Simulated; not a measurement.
# A Zn vacancy in zincblende ZnSe, 63 atoms, charge −2, part 2 of 2

PAW.

## (5) HSE06 single point

The input, in.yaml:

```yaml
crystal:
  lattice:
    - [11.266746, 0.000000, 0.000000]
    - [0.000000, 11.266746, 0.000000]
    - [0.000000, 0.000000, 11.266746]
  atoms:
    - { symbol: Zn, position: [0.999344, 0.000080, 0.999497] }
    - { symbol: Zn, position: [0.005270, 0.001418, 0.502478] }
    - { symbol: Zn, position: [0.994864, 0.510227, 0.995022] }
    - { symbol: Zn, position: [0.994170, 0.497828, 0.502679] }
    - { symbol: Zn, position: [0.502323, 0.001421, 0.005421] }
    - { symbol: Zn, position: [0.499751, 0.998001, 0.499904] }
    - { symbol: Zn, position: [0.502528, 0.497825, 0.994321] }
    - { symbol: Zn, position: [0.249444, 0.254227, 0.001448] }
    - { symbol: Zn, position: [0.258700, 0.259015, 0.503893] }
    - { symbol: Zn, position: [0.248417, 0.752245, 0.000719] }
    - { symbol: Zn, position: [0.254074, 0.741564, 0.493726] }
    - { symbol: Zn, position: [0.749042, 0.257166, 0.993120] }
    - { symbol: Zn, position: [0.756599, 0.241608, 0.490787] }
    - { symbol: Zn, position: [0.755191, 0.740575, 0.992808] }
    - { symbol: Zn, position: [0.751390, 0.754616, 0.495747] }
    - { symbol: Zn, position: [0.250700, 0.001540, 0.250853] }
    - { symbol: Zn, position: [0.243940, 0.000758, 0.747894] }
    - { symbol: Zn, position: [0.256203, 0.510240, 0.256356] }
    - { symbol: Zn, position: [0.255075, 0.496471, 0.746005] }
    - { symbol: Zn, position: [0.747740, 0.000754, 0.244088] }
    - { symbol: Zn, position: [0.748876, 0.997891, 0.749027] }
    - { symbol: Zn, position: [0.745853, 0.496473, 0.255228] }
    - { symbol: Zn, position: [0.634305, 0.442223, 0.634424] }
    - { symbol: Zn, position: [0.001296, 0.254227, 0.249597] }
    - { symbol: Zn, position: [0.992969, 0.257163, 0.749205] }
    - { symbol: Zn, position: [0.000565, 0.752245, 0.248573] }
    - { symbol: Zn, position: [0.992657, 0.740577, 0.755347] }
    - { symbol: Zn, position: [0.503734, 0.259013, 0.258854] }
    - { symbol: Zn, position: [0.490640, 0.241621, 0.756747] }
    - { symbol: Zn, position: [0.493572, 0.741566, 0.254226] }
    - { symbol: Zn, position: [0.495591, 0.754616, 0.751547] }
    - { symbol: Se, position: [0.124431, 0.125854, 0.124583] }
    - { symbol: Se, position: [0.124840, 0.133806, 0.624797] }
    - { symbol: Se, position: [0.125144, 0.625534, 0.125299] }
    - { symbol: Se, position: [0.124090, 0.622542, 0.624593] }
    - { symbol: Se, position: [0.624641, 0.133807, 0.124995] }
    - { symbol: Se, position: [0.624114, 0.122946, 0.624266] }
    - { symbol: Se, position: [0.624439, 0.622542, 0.124244] }
    - { symbol: Se, position: [0.639313, 0.649482, 0.639468] }
    - { symbol: Se, position: [0.375875, 0.377728, 0.126581] }
    - { symbol: Se, position: [0.390931, 0.380124, 0.625200] }
    - { symbol: Se, position: [0.375231, 0.874703, 0.126901] }
    - { symbol: Se, position: [0.368867, 0.876337, 0.623235] }
    - { symbol: Se, position: [0.874433, 0.377673, 0.123903] }
    - { symbol: Se, position: [0.861079, 0.376626, 0.623594] }
    - { symbol: Se, position: [0.872753, 0.873301, 0.121193] }
    - { symbol: Se, position: [0.878841, 0.876693, 0.624623] }
    - { symbol: Se, position: [0.375493, 0.127212, 0.375650] }
    - { symbol: Se, position: [0.368613, 0.118517, 0.880256] }
    - { symbol: Se, position: [0.386187, 0.615328, 0.386339] }
    - { symbol: Se, position: [0.372895, 0.626458, 0.875220] }
    - { symbol: Se, position: [0.880108, 0.118511, 0.368761] }
    - { symbol: Se, position: [0.873769, 0.125583, 0.873927] }
    - { symbol: Se, position: [0.875065, 0.626461, 0.373051] }
    - { symbol: Se, position: [0.863237, 0.611313, 0.863389] }
    - { symbol: Se, position: [0.126427, 0.377728, 0.376028] }
    - { symbol: Se, position: [0.123748, 0.377674, 0.874589] }
    - { symbol: Se, position: [0.126750, 0.874702, 0.375385] }
    - { symbol: Se, position: [0.121042, 0.873303, 0.872907] }
    - { symbol: Se, position: [0.625052, 0.380119, 0.391086] }
    - { symbol: Se, position: [0.623449, 0.376633, 0.861228] }
    - { symbol: Se, position: [0.623081, 0.876338, 0.369020] }
    - { symbol: Se, position: [0.624469, 0.876693, 0.878994] }
  symmetry: { detect: false }
kpoints:
  mp_grid: { grid: [1, 1, 1], shift: [0.25, 0.25, 0.25] }
hamiltonian:
  xc: hse06
total_charge: -2
scf:
  occupations: { method: fermi_dirac, width: 0.01 }
output:
  forces: true
  eigenvalues: true
  populations: true
  charged_corrections: { epsilon: 8.6 }
  eigenstates: { kpoints: [[0.25, 0.25, 0.25]], e_range: [-6.0, 6.0], localisation: true }
```

Run with:

```sh
$ dft run in.yaml --threads 8 --pin off --max-ram 118750MiB --runs-dir r --events-out ev --progress --plain --backend cuda --devices 0,
```

From the report of the run (the log itself wasn't saved):

```csv
item,value
plane waves,28017
k points,1
bands,532
electrons,886
SCF iterations,22
outer exchange loops,2
free energy (eV),-277980.3220
E at zero smearing (eV),-277980.3220
Fermi energy (eV),7.842
largest force (eV/Å),0.120 on atom 23
monopole term (eV),0.843
```

Run time: 61 s. Hardware: 1 × NVIDIA GB300 Max-Q with 8 threads of Arm Neoverse-V2, shared host; peak host memory 5.5 GiB.

Spacing of the frontier levels at the single k point (¼, ¼, ¼): 2.95 eV (6.366 to 9.318 eV).

Frontier states and how far they spread:

```csv
level (eV),spin,filling,atoms sharing it,main element,its share,largest atom
-0.56,both,2.00,21.0,Se,0.78,Se55 (0.16)
-0.53,both,2.00,22.2,Se,0.80,–
-0.27,both,2.00,21.4,Se,0.81,Se50 (0.15)
-0.26,both,2.00,39.7,Se,0.80,–
0.00,both,2.00,3.9,Se,0.84,Se39 (0.49)
2.95,both,0.00,15.1,Zn,0.59,Zn23 (0.23)
3.49,both,0.00,48.2,Zn,0.56,–
```

## (6) Summary of results

What follows sums up all 2 parts.

```
                   level         time  top filled to lowest empty (eV)
      PBEsol, relaxation  9.2 s (GPU)                             2.28
                   HSE06   61 s (GPU)                             3.42
HSE06, at the band's top   61 s (GPU)                             2.95
```

```
                   quantity                             value
                 relaxation  5 recorded steps, 0.82 eV gained
              largest shift                     0.22 Å (Se39)
barrier forwards, backwards                     1.25, 1.25 eV
                       jump                      Zn by 3.79 Å
            band iterations                                10
    top less start by HSE06                           1.28 eV
```

**In words.** Relaxation gains 0.82 eV, with shifts up to 0.22 Å (Se39). The PBEsol barrier is 1.25 eV forwards and 1.25 eV back, about 48 times kT at 300 K, without charge corrections. The cell's size and k points aren't converged for it. The top is a first-order saddle. On the same two geometries HSE06 gives 1.28 eV. At the same k points, PBEsol gives a spacing 1.15 eV smaller than the 3.42 eV of HSE06. In a defect cell this spacing can involve defect levels, so it need not be the gap. No spin–orbit coupling is included; with elements this heavy it would shift the edges.
